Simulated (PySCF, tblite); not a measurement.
# C₆H₁₁As: infrared bands, NMR shifts, spin-spin couplings and electronic excitations in gas and solvents

Aim: compute the infrared bands, NMR shifts, spin-spin couplings and electronic excitations of C₆H₁₁As (`CC#C[C@@H](C)[AsH]C`), and see what a dielectric continuum does where one was used.

Programs: tblite 0.8.0 and PySCF 2.14.0, with density-fitted response routines of our own. Each step states its level of theory. These are calculated values for one molecule, in the gas phase or a continuum, unless marked as measured. Atoms count from 0, in the outputs and in this text.

## Step 1: The starting structure

18 atoms, charge 0, multiplicity 1; geometry from: force field or distance geometry start.

Bonds of the start (Å): C0–C1 1.45, C1–C2 1.22, C2–C3 1.46, C3–C4 1.52, C3–As5 1.97, As5–C6 1.97, C0–H7 1.11, C0–H8 1.11, C0–H9 1.11, C3–H10 1.12, C4–H11 1.12, C4–H12 1.11, C4–H13 1.12, As5–H14 1.56, C6–H15 1.12, C6–H16 1.11, C6–H17 1.11.

## Step 2: Optimising the geometry with GFN2-xTB

The job: settings as JSON, then the geometry in Å.

```
{"job": {"kind": "relax", "xc": "GFN2-xTB", "basis": "xTB"}, "charge": 0, "multiplicity": 1}
C     -3.065500     1.167900     0.277200
C     -1.815500     0.470000     0.054900
C     -0.759300    -0.118300    -0.107600
C      0.501000    -0.811400    -0.330500
C      0.414100    -1.701400    -1.556700
As     1.951100     0.504000    -0.540500
C      1.988400     0.993700     1.370500
H     -3.782700     0.504800     0.801900
H     -2.889000     2.068800     0.900600
H     -3.501700     1.474200    -0.696700
H      0.707500    -1.460300     0.559900
H      0.206300    -1.087200    -2.464800
H     -0.399200    -2.450800    -1.436500
H      1.379200    -2.239800    -1.712500
H      3.069700    -0.566000    -0.351000
H      2.041100     0.077800     2.013100
H      2.877400     1.626600     1.578400
H      1.068300     1.553600     1.628800
```

Run with:

```
> OMP_NUM_THREADS=1 python probes_run.py task.json out
```

The driver reads the jobs from task.json and runs them one after another.

What it wrote:

```text
step      E/eV     max force
  0    -564.40924    1.981
  1    -564.40837    5.122
  2    -564.52201    0.478
  3    -564.53166    0.195
  4    -564.53670    0.148
  5    -564.53859    0.120
  6    -564.54162    0.139
  7    -564.54338    0.131
  8    -564.54484    0.114
  9    -564.54564    0.081
 10    -564.54621    0.074
 11    -564.54658    0.054
 12    -564.54687    0.050
 13    -564.54711    0.048
 14    -564.54736    0.045
 15    -564.54761    0.051
 16    -564.54781    0.044
 17    -564.54794    0.032
 18    -564.54802    0.023
 19    -564.54808    0.020
 20    -564.54813    0.026
 21    -564.54819    0.028
 22    -564.54826    0.027
 23    -564.54834    0.024
 24    -564.54841    0.019
 25    -564.54847    0.021
 26    -564.54852    0.020
 27    -564.54856    0.017
 28    -564.54860    0.018
 29    -564.54864    0.017
 30    -564.54868    0.017
 31    -564.54872    0.015
 32    -564.54876    0.019
 33    -564.54880    0.018
 34    -564.54883    0.014
 35    -564.54886    0.014
 36    -564.54888    0.013
 37    -564.54891    0.015
 38    -564.54895    0.015
 39    -564.54899    0.015
 40    -564.54904    0.021
 41    -564.54910    0.026
 42    -564.54916    0.023
 43    -564.54921    0.019
 44    -564.54924    0.016
 45    -564.54926    0.010
```

The steps of the relaxation: (not every step is listed)

| step | energy from step 0 (eV) | largest force (eV/Å) |
| --- | --- | --- |
| 0 | 0.0000 | 1.9813 |
| 1 | 0.0009 | 5.1219 |
| 2 | -0.1128 | 0.4782 |
| 3 | -0.1224 | 0.1950 |
| 4 | -0.1275 | 0.1479 |
| 5 | -0.1294 | 0.1202 |
| 6 | -0.1324 | 0.1394 |
| 7 | -0.1341 | 0.1310 |
| 8 | -0.1356 | 0.1137 |
| 11 | -0.1373 | 0.0541 |
| 14 | -0.1381 | 0.0452 |
| 17 | -0.1387 | 0.0322 |
| 20 | -0.1389 | 0.0259 |
| 23 | -0.1391 | 0.0239 |
| 26 | -0.1393 | 0.0202 |
| 29 | -0.1394 | 0.0170 |
| 32 | -0.1395 | 0.0192 |
| 35 | -0.1396 | 0.0141 |
| 38 | -0.1397 | 0.0148 |
| 40 | -0.1398 | 0.0215 |
| 41 | -0.1399 | 0.0257 |
| 42 | -0.1399 | 0.0226 |
| 43 | -0.1400 | 0.0191 |
| 44 | -0.1400 | 0.0157 |
| 45 | -0.1400 | 0.0099 |

Close pairs (by a distance rule), those that changed most:

| bond | before (Å) | after (Å) | change (Å) |
| --- | --- | --- | --- |
| C3–As5 | 1.969 | 2.016 | +0.047 |
| As5–H14 | 1.560 | 1.515 | -0.044 |
| C6–H15 | 1.120 | 1.089 | -0.031 |
| C4–H11 | 1.116 | 1.090 | -0.026 |
| C4–H13 | 1.116 | 1.091 | -0.025 |
| C3–H10 | 1.121 | 1.098 | -0.023 |
| C4–H12 | 1.112 | 1.090 | -0.022 |
| C6–H16 | 1.111 | 1.089 | -0.021 |

The end geometry stands in the next job.

## Step 3: Harmonic vibrations with GFN2-xTB

The job: settings as JSON, then the geometry in Å.

```
{"job": {"kind": "ir", "xc": "GFN2-xTB", "basis": "xTB"}, "charge": 0, "multiplicity": 1}
C     -3.039416     1.153804     0.274410
C     -1.789999     0.449559     0.070940
C     -0.760723    -0.145302    -0.094364
C      0.481176    -0.848132    -0.328582
C      0.385386    -1.716081    -1.582986
As     1.966322     0.503245    -0.503568
C      2.000437     1.019582     1.398473
H     -3.756875     0.511489     0.785887
H     -2.873090     2.046319     0.877987
H     -3.457216     1.453019    -0.687042
H      0.697027    -1.478636     0.544205
H      0.164786    -1.096363    -2.452358
H     -0.405583    -2.458910    -1.480144
H      1.331657    -2.230555    -1.756561
H      3.049085    -0.546957    -0.360342
H      2.002075     0.149166     2.052983
H      2.881064     1.623688     1.614036
H      1.115129     1.617382     1.615368
```

What it wrote:

```text
mode    cm-1     km/mol
  1      -9.6      0.02
  2      44.9      0.94
  3      73.6      0.19
  4     133.5      1.15
  5     138.6      0.44
  6     165.0      0.63
  7     211.8      0.34
  8     237.2      4.48
  9     244.6      3.01
 10     282.8      0.04
 11     335.7      6.68
 12     460.8      0.51
 13     556.5     11.56
 14     572.9     58.93
 15     668.7      3.34
 16     703.5     48.00
 17     793.1     15.31
 18     810.3     38.75
 19     891.7     82.07
 20     981.8      4.66
 21    1024.3      9.21
 22    1026.5      7.12
 23    1033.7      6.15
 24    1077.5      2.57
 25    1147.7     14.23
 26    1203.2     25.90
 27    1284.2      4.73
 28    1310.8      1.71
 29    1393.2      0.88
 30    1402.5      1.75
 31    1455.7      0.89
 32    1461.4      0.39
 33    1462.2      6.52
 34    1462.2      4.12
 35    1483.9      2.31
 36    1493.9      5.22
 37    1846.0    833.21
 38    2398.0      0.84
 39    2860.0     53.12
 40    2984.1     24.12
 41    2984.8     37.58
 42    2986.8     43.35
 43    2990.1     25.11
 44    2993.3     29.83
 45    2995.9     26.98
 46    3000.1     55.66
 47    3004.6     39.33
 48    3006.9     27.53
```

The strongest bands and the atoms that carry them (share of the mass-weighted mode):

| cm⁻¹ | km/mol | atoms |
| --- | --- | --- |
| 573 | 58.9 | C6 64 %, As5 17 % |
| 704 | 48.0 | H14 56 %, C3 18 %, C0 12 % |
| 892 | 82.1 | H14 35 %, H17 26 %, H15 16 %, C6 15 % |
| 1846 | 833.2 | H14 99 % |
| 2860 | 53.1 | H10 93 % |
| 2987 | 43.4 | H13 87 % |
| 3000 | 55.7 | H11 49 %, H12 40 % |
| 3005 | 39.3 | H9 43 %, H8 31 %, H7 22 % |

## Step 4: Geometry optimisation at PBE0-D3(BJ)/def2-SVP

The job: settings as JSON, then the geometry in Å.

```
{"job": {"xc": "PBE0", "basis": "def2-SVP", "d3": "d3bj", "grid": 1, "shake": 0.01, "kind": "geom"}, "charge": 0, "multiplicity": 1}
C     -3.019010     1.128250     0.278590
C     -1.795680     0.445030     0.068780
C     -0.780920    -0.147620    -0.103020
C      0.514410    -0.845870    -0.332110
C      0.382570    -1.722760    -1.593540
As     1.962410     0.508060    -0.505950
C      2.010010     1.017580     1.398720
H     -3.741420     0.516940     0.780830
H     -2.874920     2.051720     0.897340
H     -3.459910     1.450580    -0.677020
H      0.688160    -1.481550     0.553030
H      0.170590    -1.095450    -2.445660
H     -0.433860    -2.448700    -1.489740
H      1.314970    -2.227790    -1.749560
H      3.044640    -0.557720    -0.360080
H      2.001550     0.163220     2.060460
H      2.883000     1.634800     1.611980
H      1.105870     1.623220     1.621190
```

What it wrote:

```text
step   0  E = -2470.07163731  max force = 0.069039
step   1  E = -2470.07834227  max force = 0.005313
step   2  E = -2470.07849850  max force = 0.002046
step   3  E = -2470.07854008  max force = 0.001360
step   4  E = -2470.07855891  max force = 0.000557
step   5  E = -2470.07856577  max force = 0.000281
optimisation converged
```

Run time: 75 s. Hardware: 1 thread of Arm Neoverse V2, shared host; peak memory 0.72 GiB.

Along the way:

| step | energy from step 0 (eV) | largest force component (eV/Å) |
| --- | --- | --- |
| 0 | 0.0000 | 3.5501 |
| 1 | -0.1825 | 0.2732 |
| 2 | -0.1867 | 0.1052 |
| 3 | -0.1878 | 0.0699 |
| 4 | -0.1883 | 0.0286 |
| 5 | -0.1885 | 0.0144 |

Close pairs (by a distance rule), those that changed most:

| bond | before (Å) | after (Å) | change (Å) |
| --- | --- | --- | --- |
| C0–C1 | 1.417 | 1.454 | +0.037 |
| C2–C3 | 1.489 | 1.453 | -0.037 |
| C0–H7 | 1.071 | 1.101 | +0.030 |
| C4–H13 | 1.072 | 1.101 | +0.029 |
| C1–C2 | 1.188 | 1.214 | +0.026 |
| C4–H11 | 1.079 | 1.100 | +0.021 |
| C0–H8 | 1.121 | 1.102 | -0.019 |
| C6–H15 | 1.081 | 1.099 | +0.018 |

The end geometry stands in the next job.

| at the end point | value |
| --- | --- |
| point group (found at 0.08 Å tolerance) | C1 |
| rotational constants (GHz, main isotopes) | 2.491, 1.014, 0.791 |
| dipole moment (D) | 1.08 |

## Step 5: NMR shieldings: PBE0/pcSseg-1

The job: settings as JSON, then the geometry in Å.

```
{"job": {"kind": "nmr", "xc": "PBE0", "basis": "pcSseg-1"}, "charge": 0, "multiplicity": 1}
C     -2.983005     1.222462     0.323545
C     -1.766413     0.461738     0.089330
C     -0.754573    -0.180419    -0.105377
C      0.476319    -0.908980    -0.358092
C      0.422852    -1.751416    -1.631700
As     1.973084     0.423761    -0.473922
C      1.903419     1.030663     1.393784
H     -3.748544     0.611389     0.827211
H     -2.788533     2.102445     0.957058
H     -3.413881     1.584847    -0.623143
H      0.696640    -1.555240     0.508141
H      0.234729    -1.119777    -2.512738
H     -0.385731    -2.496210    -1.571993
H      1.371188    -2.288125    -1.787626
H      3.065946    -0.625340    -0.246836
H      1.886313     0.193404     2.105148
H      2.775361     1.667504     1.600675
H      0.991629     1.631054     1.522299
```

Level: GIAO PBE0/pcSseg-1 NMR shielding, non-relativistic, gas phase.

What it wrote:

```text
coarse grid: 65608 points
cycle   1  E = -2470.1790146720  dE = -3.037e-01  |g| = 7.891e-01  |ddm| = 4.265e+00
cycle   2  E = -2470.1733614923  dE =  5.653e-03  |g| = 6.623e-01  |ddm| = 1.069e+00
cycle   3  E = -2470.2371231001  dE = -6.376e-02  |g| = 1.317e-01  |ddm| = 6.820e-01
cycle   4  E = -2470.2401260466  dE = -3.003e-03  |g| = 6.847e-02  |ddm| = 1.885e-01
cycle   5  E = -2470.2411954699  dE = -1.069e-03  |g| = 1.901e-02  |ddm| = 6.225e-02
cycle   6  E = -2470.2412891774  dE = -9.371e-05  |g| = 3.463e-03  |ddm| = 1.989e-02
cycle   7  E = -2470.2412920471  dE = -2.870e-06  |g| = 8.208e-04  |ddm| = 4.047e-03
final grid: 139416 points
cycle   8  E = -2470.2413720434  dE = -3.351e-08  |g| = 9.203e-04  |ddm| = 5.322e-03
cycle   9  E = -2470.2413719213  dE =  1.221e-07  |g| = 1.165e-03  |ddm| = 2.523e-03
cycle  10  E = -2470.2413722660  dE = -3.447e-07  |g| = 2.112e-04  |ddm| = 1.349e-03
cycle  11  E = -2470.2413722767  dE = -1.064e-08  |g| = 5.559e-05  |ddm| = 2.091e-04
cycle  12  E = -2470.2413722773  dE = -6.448e-10  |g| = 7.975e-06  |ddm| = 5.018e-05
converged SCF energy = -2470.2413722773

GIAO shielding tensors (ppm)
atom      isotropic    diamagn.    paramagn.     s11        s22        s33       span
  0 C      179.611     252.797     -73.186    171.431    171.879    195.522     24.091
  1 C      100.506     267.773    -167.267     20.503     23.658    257.357    236.854
  2 C       97.279     263.488    -166.209      4.145     10.349    277.342    273.196
  3 C      160.489     246.963     -86.474    147.754    162.856    170.856     23.102
  4 C      162.927     245.134     -82.207    148.362    154.827    185.593     37.231
  5 As    1475.559    2874.868   -1399.309   1318.111   1481.351   1627.214    309.102
  6 C      178.302     249.045     -70.743    162.398    183.145    189.362     26.963
  7 H       29.394      27.669       1.725     24.152     27.327     36.703     12.551
  8 H       29.424      29.778      -0.354     23.925     28.238     36.109     12.184
  9 H       29.393      28.192       1.201     24.166     27.647     36.366     12.200
 10 H       28.537      32.043      -3.505     25.038     26.667     33.907      8.869
 11 H       29.966      29.302       0.663     26.395     28.241     35.261      8.865
 12 H       29.691      28.588       1.103     25.005     27.097     36.971     11.966
 13 H       30.254      29.128       1.126     24.910     28.595     37.256     12.346
 14 H       27.737      30.758      -3.021     20.994     23.961     38.256     17.262
 15 H       29.924      30.457      -0.532     24.896     27.265     37.613     12.717
 16 H       30.475      28.260       2.215     25.010     26.986     39.430     14.420
 17 H       30.134      31.330      -1.195     24.667     29.124     36.612     11.945
```

It took 26 s on 1 thread of Arm Neoverse V2, shared host; peak memory 1.1 GiB.

The references, computed at this level on geometries of the same kind, shield at (ppm): ¹H TMS 31.27, ¹³C TMS 184.4, ⁷⁵As AsH3 1910. Their shielding less the atom's gives the shift. The references are single molecules in the gas phase. Shifts against hydride references such as AlH4− lie on their own scale. Atoms listed in one row are averaged.

| atoms | environment | σ (ppm) | δ (ppm) |
| --- | --- | --- | --- |
| C2 | alkyne carbon | 97.3 | 87.1 |
| C1 | alkyne carbon | 100.5 | 83.9 |
| C3 | propargylic sp3 CH bonded to As | 160.5 | 23.9 |
| C4 | methyl carbon | 162.9 | 21.5 |
| C6 | methyl carbon bonded to As | 178.3 | 6.1 |
| C0 | propargylic methyl carbon | 179.6 | 4.8 |
| H14 | hydrogen on an arsenic bonded to 2 C | 27.74 | 3.53 |
| H10 | hydrogen on a propargylic sp3 CH bonded to As | 28.54 | 2.73 |
| H7, H8, H9 | hydrogen on a propargylic methyl carbon | 29.40 | 1.86 |
| H11, H12, H13 | hydrogen on a methyl carbon | 29.97 | 1.30 |
| H15, H16, H17 | hydrogen on a methyl carbon bonded to As | 30.18 | 1.09 |
| As5 | arsenic bonded to 2 C, H | 1476 | 435 |

The run also stored atomic charges by several schemes (e):

| atoms | Mulliken | IAO | Hirshfeld | ESP fit |
| --- | --- | --- | --- | --- |
| C0 | -0.21 | -0.43 | -0.10 | -0.56 |
| C1 | -0.32 | -0.07 | -0.06 | 0.26 |
| C2 | 0.13 | -0.08 | -0.07 | -0.47 |
| C3 | -0.51 | -0.27 | -0.06 | 0.35 |
| C4 | -0.20 | -0.40 | -0.12 | -0.70 |
| As5 | 0.11 | 0.38 | 0.18 | -0.17 |
| C6 | -0.43 | -0.60 | -0.17 | -0.16 |

Mayer bond orders: C0–C1 1.23, C1–C2 2.58, C2–C3 0.98, C3–C4 1.03, C3–As5 0.96, As5–C6 1.03.

(Part 1 of 3 ends here.)
